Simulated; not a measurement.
# HfB3: one candidate structure, part 2 of 2

Aim: relax HfB3 from this start, TiAl3 (D0_22) type (I4/mmm, No. 139), and see where it ends.

DFT PBE, scalar-relativistic, plane waves, PAW. Earlier steps stand in the parts before.

**4. The relaxation**

File input.yaml:

```yaml
crystal:
  lattice:
    - [-1.6166735807, 1.6166735807, 3.8365907116]
    - [1.6166735807, -1.6166735807, 3.8365907116]
    - [1.6166735807, 1.6166735807, -3.8365907116]
  atoms:
    - { symbol: Hf, position: [0.0, 0.0, 0.0] }
    - { symbol: B, position: [0.5, 0.5, 0.0] }
    - { symbol: B, position: [0.25, 0.75, 0.5] }
    - { symbol: B, position: [0.75, 0.25, 0.5] }
basis:
  ecutwfc: 420
kpoints:
  mp_grid: { grid: [20, 20, 20] }
hamiltonian:
  xc: pbe
scf:
  occupations: { method: gaussian, width: 0.1 }
output:
  forces: true
  stress: true
  eigenvalues: true
relax:
  adjacent_minimum: "off"
  f_tol: 0.01
  max_steps: 80
  cell: { stress_tol: 0.05 }
```

Command:

```
dft run input.yaml --threads 1 --pin off --max-ram 2560MiB --backend cpu --events-out ev --progress --plain --runs-dir out
```

The log of the run:

```text
Warning: RAYON_NUM_THREADS=1 ignored (pool sized by the plan → 1); use --threads N
Engine: dft, x86_64-unknown-linux-gnu
Pseudopotentials: kind: paw
Pseudopotential: Hf, paw, valence charge 26, recommended cutoff 420 eV (normal), Hf.paw
Pseudopotential: B, paw, valence charge 3, recommended cutoff 420 eV (normal), B.paw
Functional definition: PBE
  parameter kappa = 0.804
  parameter beta = 0.06672455060314922
  exchange = pbe_x(kappa = kappa, mu = beta*pi^2/3)
  correlation = pbe_c(beta = beta)
Crystal: 4 atoms, lattice volume = 40.110 Å³
Basis set: ecut = 420 eV, 793 PW (Γ), exchange–correlation on 60×60×60 points (8 copies of the dense FFT grid, shifted against one another)
Bands: 22, of which v1, the nominal top of the filled ones, is band 18 counted from 1 (17 counted from 0)
Symmetry: 16 space group operations
Space group: I4/mmm (ITA 139), of the structure as read, at distance tolerance 3.4e-5 Å
k-points: 641 of 8000
Non-local potential: Hf, projectors of the file, l = 0: 3, l = 1: 2, l = 2: 2, l = 3: 3
Non-local potential: B, projectors of the file, l = 0: 2, l = 1: 2, l = 2: 1
PAW form: soft (Blöchl's): semilocal exchange-correlation on the pseudo side does not see the compensation charge
PAW one-centre angular grid: Hf, 590 points (default); XC on 64 Gauss nodes
PAW one-centre angular grid: B, 110 points (default); XC on 64 Gauss nodes
Initial density: superposition of atomic densities (neutral atoms: chi_scale 0, normalization atom), corrected by the library's trained network
Initial wavefunctions: pseudopotential atomic-orbital guess
Functional: x = pbe(κ = 0.804, μ = 0.2195149727645171), c = pbe(β = 0.06672455060314922)
SCF iter   1: F=—  HF=-16187.038576 eV  |F-HF|=—  |Δ(HF+E_count)|=         —  Δρ=4.59e-3  dr2=5.98e-3  ethr=1.77e-3  ⟨swp⟩=4.3  Hψ=52094  notcnv=0
preconditioner: auto → Kerker (q_TF=auto, 2.667 Å⁻¹)  [metal: Δε(μ)=0.015 eV  Ē_g=14.971 eV  σ=0.100 eV  W_gap=0.09  n_scr=10 (ndim 8)  ℏωp=33.7 eV  f_vac=0.000  D(μ)=0.71/eV (n_scr^D=2)]
SCF iter   2: F=—  HF=-16187.038721 eV  |F-HF|=—  |Δ(HF+E_count)|=   1.45e-4  Δρ=2.59e-3  dr2=1.58e-3  ethr=1.71e-5  ⟨swp⟩=2.0  Hψ=27492  notcnv=0
SCF iter   3: F=—  HF=-16187.038564 eV  |F-HF|=—  |Δ(HF+E_count)|=   1.57e-4  Δρ=1.17e-3  dr2=4.02e-4  ethr=4.51e-6  ⟨swp⟩=2.0  Hψ=18390  notcnv=0
SCF iter   4: F=—  HF=-16187.038402 eV  |F-HF|=—  |Δ(HF+E_count)|=   1.61e-4  Δρ=3.14e-4  dr2=2.73e-5  ethr=1.15e-6  ⟨swp⟩=2.0  Hψ=25074  notcnv=0
SCF iter   5: F=—  HF=-16187.038411 eV  |F-HF|=—  |Δ(HF+E_count)|=   8.90e-6  Δρ=4.82e-5  dr2=6.27e-7  ethr=7.79e-8  ⟨swp⟩=2.6  Hψ=24733  notcnv=0
SCF iter   6: F=—  HF=-16187.038412 eV  |F-HF|=—  |Δ(HF+E_count)|=   4.07e-7  Δρ=1.44e-5  dr2=5.24e-8  ethr=2.86e-10  ⟨swp⟩=6.3  Hψ=61672  notcnv=0
SCF iter   7: F=-16187.038412 eV  HF=-16187.038412 eV  |F-HF|=1.92e-9  |Δ(HF+E_count)|=   3.70e-8  Δρ=5.10e-6  dr2=7.80e-9  ethr=1.50e-10  ⟨swp⟩=5.0  Hψ=56753  notcnv=0
SCF 1 converged in 7 iterations: F = -16187.038412 eV  dr2 = 7.80e-9
relax step   1: F+E_penalty+E_count = -16187.03841184 eV  Δ(F+E_penalty+E_count) = +0.000e0 eV  max|allowed force component| = 5.551e-17 eV/Å  Δτ_max = 0.0000 Å  P = -0.074 GPa  Ω = 40.110 Å³  (7 SCF iters, dr2 threshold 1.00e-7 eV, accepted)
Crystal: 4 atoms, lattice volume = 40.133 Å³
Basis set: ecut = 420 eV, 777 PW (Γ), exchange–correlation on 60×60×60 points (8 copies of the dense FFT grid, shifted against one another)
Initial density: handed on by an earlier stage of this run
Initial wavefunctions: those handed on with the density
iter 1 solved again at ethr=2.40e-6 eV; its pass at ethr=3.10e-3 eV (dr2=8.41e-4 eV) is discarded
SCF iter   1: F=—  HF=-16187.039081 eV  |F-HF|=—  |Δ(HF+E_count)|=         —  Δρ=1.00e-3  dr2=8.78e-4  ethr=2.40e-6  ⟨swp⟩=2.5  Hψ=73455  notcnv=0
preconditioner: auto → Kerker (q_TF=auto, 2.667 Å⁻¹)  [metal: Δε(μ)=0.006 eV  Ē_g=15.032 eV  σ=0.100 eV  W_gap=0.03  n_scr=10 (ndim 8)  ℏωp=33.7 eV  f_vac=0.000  D(μ)=0.73/eV (n_scr^D=2)]
SCF iter   2: F=—  HF=-16187.038914 eV  |F-HF|=—  |Δ(HF+E_count)|=   1.66e-4  Δρ=4.47e-4  dr2=1.68e-4  ethr=2.40e-6  ⟨swp⟩=1.2  Hψ=14354  notcnv=0
SCF iter   3: F=—  HF=-16187.038871 eV  |F-HF|=—  |Δ(HF+E_count)|=   4.32e-5  Δρ=9.36e-5  dr2=4.90e-6  ethr=4.79e-7  ⟨swp⟩=1.8  Hψ=15695  notcnv=0
SCF iter   4: F=—  HF=-16187.038870 eV  |F-HF|=—  |Δ(HF+E_count)|=   1.10e-6  Δρ=3.54e-5  dr2=4.16e-7  ethr=1.14e-9  ⟨swp⟩=6.1  Hψ=71247  notcnv=0
SCF iter   5: F=-16187.038870 eV  HF=-16187.038870 eV  |F-HF|=4.09e-8  |Δ(HF+E_count)|=   5.75e-7  Δρ=1.48e-5  dr2=8.09e-8  ethr=1.14e-9  ⟨swp⟩=5.7  Hψ=63405  notcnv=0
SCF 2 converged in 5 iterations: F = -16187.038870 eV  dr2 = 8.09e-8
relax step   2: F+E_penalty+E_count = -16187.03886956 eV  Δ(F+E_penalty+E_count) = -4.577e-4 eV  max|allowed force component| = 1.388e-17 eV/Å  Δτ_max = 0.0000 Å  P = -0.052 GPa  Ω = 40.133 Å³  energy of the carried Pulay correction = +4.888e-6 eV  (5 SCF iters, dr2 threshold 4.00e-7 eV, accepted)
Crystal: 4 atoms, lattice volume = 40.117 Å³
iter 1 solved again at ethr=8.89e-8 eV; its pass at ethr=3.10e-3 eV (dr2=3.11e-5 eV) is discarded
SCF iter   1: F=—  HF=-16187.038920 eV  |F-HF|=—  |Δ(HF+E_count)|=         —  Δρ=2.02e-4  dr2=3.25e-5  ethr=8.89e-8  ⟨swp⟩=2.1  Hψ=74985  notcnv=0
preconditioner: auto → Kerker (q_TF=auto, 2.667 Å⁻¹)  [metal: Δε(μ)=0.013 eV  Ē_g=15.032 eV  σ=0.100 eV  W_gap=0.07  n_scr=10 (ndim 8)  ℏωp=33.7 eV  f_vac=0.000  D(μ)=0.73/eV (n_scr^D=2)]
SCF iter   2: F=—  HF=-16187.038915 eV  |F-HF|=—  |Δ(HF+E_count)|=   4.66e-6  Δρ=8.81e-5  dr2=5.77e-6  ethr=8.89e-8  ⟨swp⟩=1.4  Hψ=14510  notcnv=0
SCF iter   3: F=-16187.038913 eV  HF=-16187.038913 eV  |F-HF|=1.08e-7  |Δ(HF+E_count)|=   1.51e-6  Δρ=1.76e-5  dr2=1.65e-7  ethr=5.07e-10  ⟨swp⟩=3.9  Hψ=59231  notcnv=0
SCF 3 converged in 3 iterations: F = -16187.038913 eV  dr2 = 1.65e-7
relax step   3: F+E_penalty+E_count = -16187.03891331 eV  Δ(F+E_penalty+E_count) = -4.375e-5 eV  max|allowed force component| = 1.388e-17 eV/Å  Δτ_max = 0.0000 Å  P = -0.002 GPa  Ω = 40.117 Å³  energy of the carried Pulay correction = +1.575e-5 eV  (3 SCF iters, dr2 threshold 1.77e-7 eV, accepted)
Initial wavefunctions: pseudopotential atomic-orbital guess (no wavefunctions were taken with the density)
iter 1 solved again at ethr=1.14e-8 eV; its pass at ethr=3.10e-3 eV (dr2=3.99e-6 eV) is discarded
SCF iter   1: F=—  HF=-16187.038906 eV  |F-HF|=—  |Δ(HF+E_count)|=         —  Δρ=1.88e-5  dr2=1.66e-7  ethr=1.14e-8  ⟨swp⟩=3.6  Hψ=97077  notcnv=0
preconditioner: auto → Kerker (q_TF=auto, 2.667 Å⁻¹)  [metal: Δε(μ)=0.004 eV  Ē_g=15.032 eV  σ=0.100 eV  W_gap=0.02  n_scr=10 (ndim 8)  ℏωp=33.7 eV  f_vac=0.000  D(μ)=0.73/eV (n_scr^D=2)]
SCF iter   2: F=—  HF=-16187.038908 eV  |F-HF|=—  |Δ(HF+E_count)|=   1.46e-6  Δρ=1.16e-5  dr2=5.66e-8  ethr=4.75e-10  ⟨swp⟩=2.3  Hψ=22394  notcnv=0
SCF iter   3: F=—  HF=-16187.038908 eV  |F-HF|=—  |Δ(HF+E_count)|=   1.08e-9  Δρ=3.70e-6  dr2=5.57e-9  ethr=1.62e-10  ⟨swp⟩=2.1  Hψ=23071  notcnv=0
SCF iter   4: F=—  HF=-16187.038908 eV  |F-HF|=—  |Δ(HF+E_count)|=   7.14e-9  Δρ=1.27e-6  dr2=4.94e-10  ethr=1.59e-11  ⟨swp⟩=2.0  Hψ=25308  notcnv=0
SCF iter   5: F=-16187.038908 eV  HF=-16187.038908 eV  |F-HF|=7.28e-12  |Δ(HF+E_count)|=  7.82e-11  Δρ=2.28e-7  dr2=1.43e-11  ethr=1.00e-12  ⟨swp⟩=3.1  Hψ=60081  notcnv=0
SCF 4 converged in 5 iterations: F = -16187.038908 eV  dr2 = 1.43e-11
relax step   4: F+E_penalty+E_count = -16187.03890773 eV  Δ(F+E_penalty+E_count) = +5.580e-6 eV  max|allowed force component| = 1.388e-17 eV/Å  Δτ_max = 0.0000 Å  P = -0.002 GPa  Ω = 40.117 Å³  stress off target by 3.90e-3 GPa  SCF on the basis re-selected at this cell (its energy is not comparable with the rows above)  (5 SCF iters)
basis re-selected at this cell: Δ(F+E_penalty+E_count) = +5.580e-6 eV, ΔP = -0.000 GPa vs the last step (what re-selecting the basis moved, of the pressure what is left beyond the Pulay correction that the steps carried, after the strain that the cell walked since its last selection, with what the two solves' SCF thresholds leave and, on support functions, any second-order correction that the steps lacked; it is no measure of the basis error at this ecutwfc). This SCF's stress stands 3.90e-3 GPa from its target on what of the cell is left free (relax.cell.stress_tol is 5.00e-2 GPa) and its largest allowed force component is 1.39e-17 eV/Å (relax.f_tol is 1.00e-2 eV/Å): within both
SCF converged after 5 iterations
Free energy (F): -16187.038908 eV
Harris-Foulkes:  -16187.038908 eV  (|F-HF|=7.28e-12)
Internal energy: -16187.035273 eV  (E = F + TS)
E sigma→0 (E₀):  -16187.037090 eV
Entropy (-TS):   -0.003635 eV (-0.909 meV/atom)
Fermi energy:    15.847802 eV
--- Per-component energies (eV) ---
  E_band       = 63.953505
  E_kinetic    = 561.291559
  E_local      = -6022.591808  (includes V_loc(G=0)·N_el)
  E_nonlocal   = -1205.828935
  E_hartree    = 2850.886451
  E_xc         = -395.459340
  E_vxc        = -379.651421  (∫ρ·V_xc dr)
  E_paw        = -7165.680072  (= ΣΔE_a)
  E_vpaw       = 1408.961122  (= ΣTr[D̂ρ^β])
  E_aug_tail   = -0.000008  (compensation charges beyond the density's cutoff)
  E_ewald      = -4809.653121
  E_smearing   = -0.003635  (= −TS)
  E_closure    = 0.000000  (closes the sum)
  Σ components = -16187.038908   (vs F -16187.038908, Δ=0.00e0)
--- Forces (eV/Å), atoms counted from 1 ---
  atom   1  Hf     0.00000000     0.00000000     0.00000000
  atom   2  B      0.00000000     0.00000000     0.00000000
  atom   3  B      0.00000000     0.00000000     0.00000000
  atom   4  B     -0.00000000     0.00000000     0.00000000
  max |Σ_I F_I| component: 2.78e-17 eV/Å
--- Stress (GPa, compression-positive) ---
       -0.003897       0.000000      -0.000000
        0.000000      -0.003897       0.000000
        0.000000       0.000000       0.001058
  P = ⅓ Tr σ = -0.0022 GPa (-0.022 kbar)
--- Band table (eV; the first three rows and the last of 641) ---
  k-point 0: bands = ["-44.2330", "-13.1189", "-12.9476", "-12.9476", "3.6730", "5.7471", "5.7482", "5.7482", "5.7626", "5.7994", "5.8080", "5.8080", "10.9212", "12.4652", "13.7939", "13.8574", "13.8574", "17.4312", "18.0429", "18.0429", "20.4417", "21.7830"]
  k-point 1: bands = ["-44.2321", "-13.1165", "-12.9590", "-12.9578", "3.7542", "5.7481", "5.7483", "5.7494", "5.7637", "5.7987", "5.8064", "5.8071", "10.9955", "12.3014", "13.6211", "13.7542", "14.0124", "17.3226", "17.7540", "18.2165", "21.0799", "21.7233"]
  k-point 2: bands = ["-44.2294", "-13.1096", "-12.9914", "-12.9873", "3.9936", "5.7486", "5.7512", "5.7527", "5.7667", "5.7969", "5.8021", "5.8045", "11.2134", "11.9697", "13.0829", "13.6619", "14.3068", "16.0585", "18.5510", "18.7020", "21.6001", "22.0698"]
  k-point 640: bands = ["-44.2324", "-13.1799", "-12.9548", "-12.9548", "5.7498", "5.7498", "5.7509", "5.7525", "5.7953", "5.7953", "5.7978", "6.1167", "6.3420", "13.2802", "14.6348", "14.6348", "15.9169", "19.3145", "19.3145", "19.9650", "19.9650", "20.0167"]
--- Relaxed structure (3 steps of the walk, 3 accepted, 1 SCFs on fresh bases) ---
  F+E_penalty+E_count = -16187.03890773 eV   max|allowed force component| = 1.388e-17 eV/Å   (the final SCF, on the basis selected at the relaxed cell)
  cell:  # Å, volume = 40.1173 Å³
    - [-1.6143753992537442, 1.6143753992537442, 3.848248405893051]
    - [1.6143753992537442, -1.6143753992537442, 3.848248405893051]
    - [1.6143753992537442, 1.6143753992537442, -3.848248405893051]
  atoms:
    - { symbol: Hf, position: [1.6017933747121382e-35, -1.2451726818805042e-34, -1.0889151408221922e-34] }
    - { symbol: B, position: [0.49999999999999994, 0.49999999999999994, -1.7217888978812435e-34] }
    - { symbol: B, position: [0.24999999999999994, 0.7500000000000001, 0.5000000000000001] }
    - { symbol: B, position: [0.7500000000000001, 0.24999999999999994, 0.5000000000000001] }
```

It took 1.9 min on 1 thread of Intel Xeon Platinum 8375C at 2.90GHz (Ice Lake), shared host; peak memory 0.8 GiB.

Step by step:

```csv
step,energy from step 1 (eV/cell),largest force component (eV/Å),pressure (GPa),volume (Å³)
1,0.0000,0.0000,-0.07,40.11
2,-0.0005,0.0000,-0.05,40.13
3,-0.0005,0.0000,0.00,40.12
4,-0.0005,0.0000,0.00,40.12
```

Step 1 is the start. Step 4 repeats the geometry before it on a plane-wave basis chosen anew for that cell, so its energy need not be comparable with the rows above.

Lengths and angles in the start's conventional setting:

|  | before | after | change |
| --- | --- | --- | --- |
| a (Å) | 3.233 | 3.229 | -0.1 % |
| b (Å) | 3.233 | 3.229 | -0.1 % |
| c (Å) | 7.673 | 7.696 | +0.3 % |
| volume (Å³/atom) | 10.03 | 10.03 | 0.0 % |
| shortest distance (Å) | 2.286 | 2.283 | -0.1 % |
| space group (0.01 Å) | I4/mmm | I4/mmm | same |

Forces and stress were held to the start's 16 operations: a distortion of lower symmetry was not tested.

**5. Changed: mp_grid.shift [0.5, 0.5, 0.5]**

File input.yaml:

```yaml
crystal:
  lattice:
    - [-1.6143753993, 1.6143753993, 3.8482484059]
    - [1.6143753993, -1.6143753993, 3.8482484059]
    - [1.6143753993, 1.6143753993, -3.8482484059]
  atoms:
    - { symbol: Hf, position: [0.0, 0.0, 0.0] }
    - { symbol: B, position: [0.5, 0.5, 0.0] }
    - { symbol: B, position: [0.25, 0.75, 0.5] }
    - { symbol: B, position: [0.75, 0.25, 0.5] }
basis:
  ecutwfc: 420
kpoints:
  mp_grid: { grid: [20, 20, 20], shift: [0.5, 0.5, 0.5] }
hamiltonian:
  xc: pbe
scf:
  occupations: { method: gaussian, width: 0.1 }
output:
  forces: true
  eigenvalues: true
  stress: true
```

Command:

```
dft run input.yaml --threads 1 --pin off --max-ram 2560MiB --backend cpu --events-out ev --progress --plain --runs-dir out
```

The log of the run, cut to the lines that bear on the results:

```text
Warning: RAYON_NUM_THREADS=1 ignored (pool sized by the plan → 1); use --threads N
[...]
Pseudopotentials: kind: paw
Pseudopotential: Hf, paw, valence charge 26, recommended cutoff 420 eV (normal), Hf.paw
Pseudopotential: B, paw, valence charge 3, recommended cutoff 420 eV (normal), B.paw
Functional definition: PBE
[...]
Crystal: 4 atoms, lattice volume = 40.117 Å³
Basis set: ecut = 420 eV, 777 PW (Γ), exchange–correlation on 60×60×60 points (8 copies of the dense FFT grid, shifted against one another)
Bands: 22, of which v1, the nominal top of the filled ones, is band 18 counted from 1 (17 counted from 0)
Symmetry: 16 space group operations
Space group: I4/mmm (ITA 139), of the structure as read, at distance tolerance 3.4e-5 Å
k-points: 635 of 8000
[...]
SCF iter   1: F=—  HF=-16187.038733 eV  |F-HF|=—  |Δ(HF+E_count)|=         —  Δρ=4.61e-3  dr2=5.98e-3  ethr=1.77e-3  ⟨swp⟩=4.3  Hψ=51583  notcnv=0
[...]
SCF iter   7: F=-16187.038579 eV  HF=-16187.038579 eV  |F-HF|=1.91e-9  |Δ(HF+E_count)|=   3.87e-8  Δρ=5.08e-6  dr2=7.66e-9  ethr=1.43e-10  ⟨swp⟩=5.0  Hψ=56217  notcnv=0
[...]
SCF converged after 7 iterations
Free energy (F): -16187.038579 eV
[...]
E sigma→0 (E₀):  -16187.036633 eV
Entropy (-TS):   -0.003892 eV (-0.973 meV/atom)
Fermi energy:    15.845964 eV
[...]
--- Forces (eV/Å), atoms counted from 1 ---
  atom   1  Hf     0.00000000    -0.00000000    -0.00000000
  atom   2  B      0.00000000     0.00000000     0.00000000
  atom   3  B     -0.00000000     0.00000000    -0.00000000
  atom   4  B      0.00000000    -0.00000000     0.00000000
[...]
--- Stress (GPa, compression-positive) ---
       -0.019362       0.000000       0.000000
        0.000000      -0.019362      -0.000000
        0.000000      -0.000000       0.039539
  P = ⅓ Tr σ = 0.0003 GPa (0.003 kbar)
--- Band table (eV; the first three rows and the last of 635) ---
[... band rows left out ...]
[...]
```

Run time: 28 s. Hardware: 1 thread of Intel Xeon Platinum 8375C at 2.90GHz (Ice Lake), shared host; peak memory 0.73 GiB.

| run | ending | energy change | pressure (GPa) | gap (eV) | force (eV/Å) | cycles | time |
| --- | --- | --- | --- | --- | --- | --- | --- |
| step 4 | converged | 0 | 0.0 | 0.00 | 0.00 | - | 1.9 min |
| variant | converged | +0.1 meV/atom | 0.0 | 0.00 | 0.00 | 7 | 28 s |

Changing the k-point mesh hardly moves the energy: +0.1 meV/atom.

**6. Results**

What follows sums up all 2 parts. Changes of volume or cell count from the first structure of part 1.

Formation energies count from the elements, computed with the same settings in runs not shown here.

```
                          quantity                                                                      value
               cell (conventional)  a = 3.229 Å, b = 3.229 Å, c = 7.696 Å, α = 90.00°, β = 90.00°, γ = 90.00°
                       space group                                                           I4/mmm (No. 139)
                            volume                                                              10.03 Å³/atom
                   gap on the mesh                                                               none (metal)
formation energy from the elements                                                             +0.517 eV/atom
```

The space group stayed I4/mmm, and from the first guess the volume went from 9.79 to 10.03 Å³/atom. The formation energy of +0.52 eV/atom is positive, so the elements lie lower than this structure; another structure of the compound can lie lower. Spin-orbit coupling is left out for Hf.
